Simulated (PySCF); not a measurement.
# C₄H₃IO: NMR shieldings, spin-spin couplings, relativistic core levels

Aim: compute the NMR shieldings, spin-spin couplings, relativistic core levels of C₄H₃IO (`Ic1ccco1`).

Programs: PySCF 2.14.0, with routines of our own; each step states its level. All values are computed. Atoms count from 0.

## 1. The starting structure

9 atoms, charge 0, multiplicity 1; geometry from: GFN2-xTB.

## 2. Optimising the geometry at PBE0-D3(BJ)/def2-SVP

The job: settings as JSON, then the geometry in Å.

```
{"job": {"xc": "PBE0", "basis": "def2-SVP", "d3": "d3bj", "grid": 1, "maxiter": 30, "shake": 0.01, "kind": "geom"}, "charge": 0, "multiplicity": 1}
I      3.173960    -0.359440     0.267640
C      1.085180    -0.152960     0.090030
C      0.280830     0.942500    -0.092540
C     -0.989210     0.442070    -0.128610
C     -0.923490    -0.914390     0.018540
O      0.363000    -1.268150     0.159600
H      0.628630     1.960660    -0.171220
H     -1.904270     1.014630    -0.256690
H     -1.656810    -1.682070     0.079520
```

On the command line:

```bash
> OMP_NUM_THREADS=2 python heavy_run.py task.json out
```

One launch serves the whole session: the jobs run in the order shown.

The program printed:

```text
step   0  E = -526.70428712  max force = 0.057383
step   1  E = -526.70713666  max force = 0.012613
step   2  E = -526.70865247  max force = 0.006128
step   3  E = -526.70893693  max force = 0.004743
step   4  E = -526.70894771  max force = 0.004428
step   5  E = -526.70907299  max force = 0.001511
step   6  E = -526.70907565  max force = 0.001376
step   7  E = -526.70909179  max force = 0.000136
step   8  E = -526.70909240  max force = 0.000120
optimisation converged
```

Run time: 29 s. Hardware: 2 threads of Arm Neoverse V2, shared host; peak memory 0.46 GiB.

Relaxation path:

```tsv
step	energy from step 0 (eV)	largest force component (eV/Å)
0	0.0000	2.9508
1	-0.0775	0.6486
2	-0.1188	0.3151
3	-0.1265	0.2439
4	-0.1268	0.2277
5	-0.1302	0.0777
6	-0.1303	0.0708
7	-0.1307	0.0070
8	-0.1308	0.0062
```

Distances of close pairs at the start and the end, largest changes first:

```tsv
bond	before (Å)	after (Å)	change (Å)
C2–C3	1.366	1.430	+0.065
I0–C1	2.106	2.064	-0.043
C4–H8	1.063	1.087	+0.023
C1–O5	1.330	1.344	+0.014
C4–O5	1.342	1.352	+0.010
C2–H6	1.079	1.087	+0.008
C1–C2	1.371	1.365	-0.006
C3–C4	1.366	1.362	-0.004
```

The final coordinates are the input of the step that follows.

```tsv
at the end point	value
point group (found at 0.08 Å tolerance)	Cs
rotational constants (GHz, main isotopes)	9.307, 1.007, 0.909
dipole moment (D)	1.22
```

## 3. NMR shieldings: PBE0/pcJ-2 I:dyall-v3z (triple-zeta basis), spin–orbit

The job: settings as JSON, then the geometry in Å.

```
{"job": {"kind": "hnmr", "xc": "PBE0", "basis": {"default": "pcJ-2", "I": "dyall-v3z"}, "rel": "so"}, "charge": 0, "multiplicity": 1}
I      3.140724    -0.353765    -0.358460
C      1.099691    -0.155881    -0.127267
C      0.301099     0.948372    -0.047910
C     -1.028021     0.442349     0.103901
C     -0.919688    -0.915537     0.103769
O      0.373644    -1.283702    -0.034922
H      0.622971     1.985535    -0.092733
H     -1.944794     1.020192     0.199666
H     -1.638662    -1.725773     0.189358
```

Method: PBE0/pcJ-2 I:dyall-v3z GIAO NMR shielding, X2C with spin-orbit coupling, screened-nuclear two-electron part, Gaussian nuclei, gas phase.

The program printed:

```text
spin-free SCF
coarse grid: 41344 points
cycle   1  E = -7344.6732644205  dE =  8.574e-01  |g| = 5.226e-01  |ddm| = 2.639e+00
cycle   2  E = -7344.6335606986  dE =  3.970e-02  |g| = 6.695e-01  |ddm| = 5.459e-01
cycle   3  E = -7344.7172238374  dE = -8.366e-02  |g| = 1.044e-01  |ddm| = 3.464e-01
cycle   4  E = -7344.7185552240  dE = -1.331e-03  |g| = 6.610e-02  |ddm| = 9.827e-02
cycle   5  E = -7344.7195983510  dE = -1.043e-03  |g| = 1.330e-02  |ddm| = 4.739e-02
cycle   6  E = -7344.7196307021  dE = -3.235e-05  |g| = 4.348e-03  |ddm| = 9.477e-03
cycle   7  E = -7344.7196332863  dE = -2.584e-06  |g| = 1.247e-03  |ddm| = 2.443e-03
final grid: 86200 points
cycle   8  E = -7344.7198030458  dE = -5.794e-05  |g| = 3.385e-02  |ddm| = 3.058e-03
cycle   9  E = -7344.7197997598  dE =  3.286e-06  |g| = 4.583e-03  |ddm| = 3.817e-03
cycle  10  E = -7344.7197877851  dE =  1.197e-05  |g| = 8.781e-03  |ddm| = 7.225e-03
cycle  11  E = -7344.7198041565  dE = -1.637e-05  |g| = 4.282e-04  |ddm| = 4.762e-03
cycle  12  E = -7344.7198041906  dE = -3.409e-08  |g| = 4.969e-05  |ddm| = 3.043e-04
cycle  13  E = -7344.7198041911  dE = -5.730e-10  |g| = 8.068e-06  |ddm| = 3.387e-05
converged SCF energy = -7344.7198041911
two-component SCF
cycle   1  E = -7343.7868115538  dE = -7.344e+03  |FDS-SDF| = 1.250e+02
cycle   2  E = -7345.9575202956  dE = -2.171e+00  |FDS-SDF| = 3.995e-01
cycle   3  E = -7345.9584113971  dE = -8.911e-04  |FDS-SDF| = 1.534e-02
cycle   4  E = -7345.9584738680  dE = -6.247e-05  |FDS-SDF| = 8.105e-03
cycle   5  E = -7345.9584838673  dE = -9.999e-06  |FDS-SDF| = 2.266e-03
cycle   6  E = -7345.9584885350  dE = -4.668e-06  |FDS-SDF| = 8.806e-04
cycle   7  E = -7345.9584890561  dE = -5.211e-07  |FDS-SDF| = 3.324e-04
cycle   8  E = -7345.9584891004  dE = -4.428e-08  |FDS-SDF| = 1.016e-04
cycle   9  E = -7345.9584891045  dE = -4.031e-09  |FDS-SDF| = 4.704e-05
converged, E = -7345.9584891045

Field gradients (au) and densities at the nuclei (bohr^-3)
atom        Vxx        Vyy        Vzz        centre      nuclear mean
  0 I     -6.2596    -6.5982    12.8578     248945.587     238991.812
  1 C     -0.1377    -0.1636     0.3013        126.616        126.611
  2 C     -0.0575    -0.1087     0.1662        126.602        126.597
  3 C     -0.0584    -0.1344     0.1928        126.602        126.598
  4 C      0.0098     0.3150    -0.3248        126.631        126.627
  5 O     -0.6867    -0.7430     1.4297        313.130        313.114
  6 H     -0.1340    -0.1540     0.2881          0.470          0.470
  7 H     -0.1346    -0.1530     0.2877          0.471          0.471
  8 H     -0.1252    -0.1595     0.2846          0.473          0.473
without picture change
  0 I                           13.9788                    540922.131

Core orbital energies (eV)
atom   shell        mean    spread
  0 I  1s       -33019.087   0.000
  0 I  2s        -5126.448   0.000
  0 I  3s        -1045.469   0.000
  0 I  4s         -187.939   0.000
  0 I  5s          -19.823   0.000
  0 I  2p1/2     -4806.331   0.000
  0 I  2p3/2     -4508.085   0.036
  0 I  3p1/2      -912.969   0.000
  0 I  3p3/2      -856.256   0.101
  0 I  4p1/2      -141.127   0.000
  0 I  4p3/2      -130.032   0.228
  0 I  3d3/2      -623.523   0.102
  0 I  3d5/2      -611.758   0.132
  0 I  4d3/2       -54.332   0.286
  0 I  4d5/2       -52.572   0.381

Shielding tensors (ppm)
atom      isotropic    diamagn.    paramagn.     s11        s22        s33       span
  0 I      4848.90     5076.16     -227.27    3903.99    4352.47    6290.23    2386.24
  1 C        92.83      248.55     -155.72     -33.06     145.58     165.96     199.03
  2 C        54.26      254.04     -199.78     -41.34      66.90     137.22     178.56
  3 C        63.21      253.55     -190.34     -24.89      56.34     158.17     183.06
  4 C        29.80      251.94     -222.14     -46.04      33.13     102.31     148.35
  5 O         5.36      386.97     -381.61    -110.37     -76.46     202.90     313.27
  6 H        24.45       30.29       -5.84      21.14      23.02      29.21       8.07
  7 H        24.70       30.05       -5.35      23.16      25.14      25.80       2.64
  8 H        23.57       29.56       -5.99      21.24      23.65      25.84       4.59
```

It took 9.1 min on 2 threads of Arm Neoverse V2, shared host; peak memory 3 GiB.

Key values:

```tsv
quantity	value
energy from spin-orbit coupling	-1.2387 Eh
```

## 4. Spin-spin couplings: PBE0/pcJ-2 I:dyall-v3z (triple-zeta basis), spin–orbit

Settings changed since step 3:

```diff
@@ -1,2 +1,2 @@
-{"job": {"kind": "hnmr", "xc": "PBE0", "basis": {"default": "pcJ-2", "I": "dyall-v3z"}, "rel": "so"}, "charge": 0, "multiplicity": 1}
+{"job": {"kind": "hj", "xc": "PBE0", "basis": {"default": "pcJ-2", "I": "dyall-v3z"}, "rel": "so", "atoms": [0]}, "charge": 0, "multiplicity": 1}
 I      3.140724    -0.353765    -0.358460
```

With the program's defaults for keys left out, this is: PBE0/pcJ-2 I:dyall-v3z indirect spin-spin coupling, X2C with spin-orbit coupling, screened-nuclear two-electron part, Gaussian nuclei, gas phase.

The program printed:

```text
spin-free SCF
coarse grid: 41344 points
cycle   1  E = -7344.6732644205  dE =  8.574e-01  |g| = 5.226e-01  |ddm| = 2.639e+00
cycle   2  E = -7344.6335606986  dE =  3.970e-02  |g| = 6.695e-01  |ddm| = 5.459e-01
cycle   3  E = -7344.7172238374  dE = -8.366e-02  |g| = 1.044e-01  |ddm| = 3.464e-01
cycle   4  E = -7344.7185552240  dE = -1.331e-03  |g| = 6.610e-02  |ddm| = 9.827e-02
cycle   5  E = -7344.7195983510  dE = -1.043e-03  |g| = 1.330e-02  |ddm| = 4.739e-02
cycle   6  E = -7344.7196307021  dE = -3.235e-05  |g| = 4.348e-03  |ddm| = 9.477e-03
cycle   7  E = -7344.7196332863  dE = -2.584e-06  |g| = 1.247e-03  |ddm| = 2.443e-03
final grid: 86200 points
cycle   8  E = -7344.7198030458  dE = -5.794e-05  |g| = 3.385e-02  |ddm| = 3.058e-03
cycle   9  E = -7344.7197997598  dE =  3.286e-06  |g| = 4.583e-03  |ddm| = 3.817e-03
cycle  10  E = -7344.7197877851  dE =  1.197e-05  |g| = 8.781e-03  |ddm| = 7.225e-03
cycle  11  E = -7344.7198041565  dE = -1.637e-05  |g| = 4.282e-04  |ddm| = 4.762e-03
cycle  12  E = -7344.7198041906  dE = -3.409e-08  |g| = 4.969e-05  |ddm| = 3.043e-04
cycle  13  E = -7344.7198041911  dE = -5.730e-10  |g| = 8.068e-06  |ddm| = 3.387e-05
converged SCF energy = -7344.7198041911
two-component SCF
cycle   1  E = -7343.7868115538  dE = -7.344e+03  |FDS-SDF| = 1.250e+02
cycle   2  E = -7345.9575202956  dE = -2.171e+00  |FDS-SDF| = 3.995e-01
cycle   3  E = -7345.9584113971  dE = -8.911e-04  |FDS-SDF| = 1.534e-02
cycle   4  E = -7345.9584738680  dE = -6.247e-05  |FDS-SDF| = 8.105e-03
cycle   5  E = -7345.9584838673  dE = -9.999e-06  |FDS-SDF| = 2.266e-03
cycle   6  E = -7345.9584885350  dE = -4.668e-06  |FDS-SDF| = 8.806e-04
cycle   7  E = -7345.9584890561  dE = -5.211e-07  |FDS-SDF| = 3.324e-04
cycle   8  E = -7345.9584891004  dE = -4.428e-08  |FDS-SDF| = 1.016e-04
cycle   9  E = -7345.9584891045  dE = -4.031e-09  |FDS-SDF| = 4.704e-05
converged, E = -7345.9584891045

Indirect spin-spin couplings
  i        j     bonds      J/Hz   K/1e19 T2/J   anisotropy/Hz
  0 127I    1  13C    1     -308.51     -506.89       192.5
  0 127I    2  13C    2      -16.65      -27.35       -73.5
  0 127I    3  13C    3       -7.18      -11.79        19.9
  0 127I    4  13C    3      -13.86      -22.77       -33.3
  0 127I    5  17O    2       17.70      -53.94       -84.5
  0 127I    6   1H    3       -3.17       -1.31        12.3
  0 127I    7   1H    4       -1.17       -0.48         6.9
  0 127I    8   1H    4       -2.53       -1.04        10.6
```

Run time: 7.7 min. Hardware: 2 threads of Arm Neoverse V2, shared host; peak memory 2.6 GiB.

From this job:

```tsv
quantity	value
energy from spin-orbit coupling	-1.2387 Eh
```

## 5. Relativistic core levels: PBE0/pcJ-2 I:dyall-v3z (triple-zeta basis), spin–orbit

Settings changed since step 4:

```diff
@@ -1,2 +1,2 @@
-{"job": {"kind": "hj", "xc": "PBE0", "basis": {"default": "pcJ-2", "I": "dyall-v3z"}, "rel": "so", "atoms": [0]}, "charge": 0, "multiplicity": 1}
+{"job": {"kind": "hxps", "xc": "PBE0", "basis": {"default": "pcJ-2", "I": "dyall-v3z"}, "rel": "so", "holes": [[0, "3d"], [0, "4d"]]}, "charge": 0, "multiplicity": 1}
 I      3.140724    -0.353765    -0.358460
```

Level: PBE0/pcJ-2 I:dyall-v3z core ionisation, delta-SCF with one localised hole, X2C with spin-orbit coupling, screened-nuclear two-electron part, Gaussian nuclei, gas phase.

The program printed:

```text
spin-free SCF
coarse grid: 41344 points
cycle   1  E = -7344.6732644205  dE =  8.574e-01  |g| = 5.226e-01  |ddm| = 2.639e+00
cycle   2  E = -7344.6335606986  dE =  3.970e-02  |g| = 6.695e-01  |ddm| = 5.459e-01
cycle   3  E = -7344.7172238374  dE = -8.366e-02  |g| = 1.044e-01  |ddm| = 3.464e-01
cycle   4  E = -7344.7185552240  dE = -1.331e-03  |g| = 6.610e-02  |ddm| = 9.827e-02
cycle   5  E = -7344.7195983510  dE = -1.043e-03  |g| = 1.330e-02  |ddm| = 4.739e-02
cycle   6  E = -7344.7196307021  dE = -3.235e-05  |g| = 4.348e-03  |ddm| = 9.477e-03
cycle   7  E = -7344.7196332863  dE = -2.584e-06  |g| = 1.247e-03  |ddm| = 2.443e-03
final grid: 86200 points
cycle   8  E = -7344.7198030458  dE = -5.794e-05  |g| = 3.385e-02  |ddm| = 3.058e-03
cycle   9  E = -7344.7197997598  dE =  3.286e-06  |g| = 4.583e-03  |ddm| = 3.817e-03
cycle  10  E = -7344.7197877851  dE =  1.197e-05  |g| = 8.781e-03  |ddm| = 7.225e-03
cycle  11  E = -7344.7198041565  dE = -1.637e-05  |g| = 4.282e-04  |ddm| = 4.762e-03
cycle  12  E = -7344.7198041906  dE = -3.409e-08  |g| = 4.969e-05  |ddm| = 3.043e-04
cycle  13  E = -7344.7198041911  dE = -5.730e-10  |g| = 8.068e-06  |ddm| = 3.387e-05
converged SCF energy = -7344.7198041911
two-component SCF
cycle   1  E = -7343.7868115538  dE = -7.344e+03  |FDS-SDF| = 1.250e+02
cycle   2  E = -7345.9575202956  dE = -2.171e+00  |FDS-SDF| = 3.995e-01
cycle   3  E = -7345.9584113971  dE = -8.911e-04  |FDS-SDF| = 1.534e-02
cycle   4  E = -7345.9584738680  dE = -6.247e-05  |FDS-SDF| = 8.105e-03
cycle   5  E = -7345.9584838673  dE = -9.999e-06  |FDS-SDF| = 2.266e-03
cycle   6  E = -7345.9584885350  dE = -4.668e-06  |FDS-SDF| = 8.806e-04
cycle   7  E = -7345.9584890561  dE = -5.211e-07  |FDS-SDF| = 3.324e-04
cycle   8  E = -7345.9584891004  dE = -4.428e-08  |FDS-SDF| = 1.016e-04
cycle   9  E = -7345.9584891045  dE = -4.031e-09  |FDS-SDF| = 4.704e-05
converged, E = -7345.9584891045

Field gradients (au) and densities at the nuclei (bohr^-3)
atom        Vxx        Vyy        Vzz        centre      nuclear mean
  0 I     -6.2596    -6.5982    12.8578     248945.587     238991.812
  1 C     -0.1377    -0.1636     0.3013        126.616        126.611
  2 C     -0.0575    -0.1087     0.1662        126.602        126.597
  3 C     -0.0584    -0.1344     0.1928        126.602        126.598
  4 C      0.0098     0.3150    -0.3248        126.631        126.627
  5 O     -0.6867    -0.7430     1.4297        313.130        313.114
  6 H     -0.1340    -0.1540     0.2881          0.470          0.470
  7 H     -0.1346    -0.1530     0.2877          0.471          0.471
  8 H     -0.1252    -0.1595     0.2846          0.473          0.473
without picture change
  0 I                           13.9788                    540922.131

Core orbital energies (eV)
atom   shell        mean    spread
  0 I  1s       -33019.087   0.000
  0 I  2s        -5126.448   0.000
  0 I  3s        -1045.469   0.000
  0 I  4s         -187.939   0.000
  0 I  5s          -19.823   0.000
  0 I  2p1/2     -4806.331   0.000
  0 I  2p3/2     -4508.085   0.036
  0 I  3p1/2      -912.969   0.000
  0 I  3p3/2      -856.256   0.101
  0 I  4p1/2      -141.127   0.000
  0 I  4p3/2      -130.032   0.228
  0 I  3d3/2      -623.523   0.102
  0 I  3d5/2      -611.758   0.132
  0 I  4d3/2       -54.332   0.286
  0 I  4d5/2       -52.572   0.381

hole in 3d5/2 of atom 0
cycle   1  E = -7322.3185099936  dE = -7.322e+03  |FDS-SDF| = 4.794e+00
cycle   2  E = -7322.5772076646  dE = -2.587e-01  |FDS-SDF| = 3.482e+00
cycle   3  E = -7323.0171391844  dE = -4.399e-01  |FDS-SDF| = 1.687e-01
cycle   4  E = -7323.0194623471  dE = -2.323e-03  |FDS-SDF| = 1.163e-01
cycle   5  E = -7323.0226152126  dE = -3.153e-03  |FDS-SDF| = 1.923e-02
cycle   6  E = -7323.0226670235  dE = -5.181e-05  |FDS-SDF| = 9.463e-03
cycle   7  E = -7323.0226864304  dE = -1.941e-05  |FDS-SDF| = 1.230e-03
cycle   8  E = -7323.0226869179  dE = -4.875e-07  |FDS-SDF| = 6.519e-04
cycle   9  E = -7323.0226870202  dE = -1.024e-07  |FDS-SDF| = 2.366e-04
cycle  10  E = -7323.0226870408  dE = -2.053e-08  |FDS-SDF| = 7.638e-05
converged, E = -7323.0226870408
hole in 4d5/2 of atom 0
cycle   1  E = -7343.6632236010  dE = -7.344e+03  |FDS-SDF| = 1.267e+00
cycle   2  E = -7343.7538340667  dE = -9.061e-02  |FDS-SDF| = 1.259e+00
cycle   3  E = -7343.8749216152  dE = -1.211e-01  |FDS-SDF| = 1.140e-01
cycle   4  E = -7343.8765350242  dE = -1.613e-03  |FDS-SDF| = 5.480e-02
cycle   5  E = -7343.8771855503  dE = -6.505e-04  |FDS-SDF| = 1.493e-02
cycle   6  E = -7343.8772297658  dE = -4.422e-05  |FDS-SDF| = 7.570e-03
cycle   7  E = -7343.8772427069  dE = -1.294e-05  |FDS-SDF| = 1.132e-03
cycle   8  E = -7343.8772431706  dE = -4.637e-07  |FDS-SDF| = 8.626e-04
cycle   9  E = -7343.8772433932  dE = -2.226e-07  |FDS-SDF| = 2.332e-04
cycle  10  E = -7343.8772434376  dE = -4.443e-08  |FDS-SDF| = 1.159e-04
converged, E = -7343.8772434376

Core binding energies (eV)
atom   line    delta-SCF   -orbital   splitting
  0 I  3d5/2      624.08     611.76    11.765
  0 I  4d5/2      56.546      52.57      1.76
```

It took 8 min on 2 threads of Arm Neoverse V2, shared host; peak memory 2.9 GiB.

From this job:

```tsv
quantity	value
energy from spin-orbit coupling	-1.2387 Eh
```

## 6. What came out

| quantity | value |
| --- | --- |
| point group | Cs |
| rotational constants (main isotopes) | 9.31, 1.01, 0.91 GHz |
| energy from spin-orbit coupling (step 3, PBE0/pcJ-2 I:dyall-v3z (triple-zeta basis), spin–orbit) | -1.2387 Eh |
| shieldings (step 3, PBE0/pcJ-2 I:dyall-v3z (triple-zeta basis), spin–orbit) | I0 4848.9, C1 92.8, C2 54.3, C3 63.2, C4 29.8, O5 5.4 ppm |
| energy from spin-orbit coupling (step 4, PBE0/pcJ-2 I:dyall-v3z (triple-zeta basis), spin–orbit) | -1.2387 Eh |
| largest reduced coupling (step 4, PBE0/pcJ-2 I:dyall-v3z (triple-zeta basis), spin–orbit) | I0–C1: J = -308.5 Hz, K = -507·10¹⁹ T²/J |
| I0 3d5/2 binding energy (step 5, PBE0/pcJ-2 I:dyall-v3z (triple-zeta basis), spin–orbit) | 624.1 eV, 3d3/2 635.8 eV |
| I0 4d5/2 binding energy (step 5, PBE0/pcJ-2 I:dyall-v3z (triple-zeta basis), spin–orbit) | 56.5 eV, 4d3/2 58.3 eV |
| energy from spin-orbit coupling (step 5, PBE0/pcJ-2 I:dyall-v3z (triple-zeta basis), spin–orbit) | -1.2387 Eh |

What this shows: Over 8 steps the energy fell by 0.131 eV; of the close pairs, C2–C3 changed most, 1.366 to 1.430 Å. No frequency check was run at this level, so the end point may be a saddle. In step 3, I0 has the widest tensor, 2386 ppm.
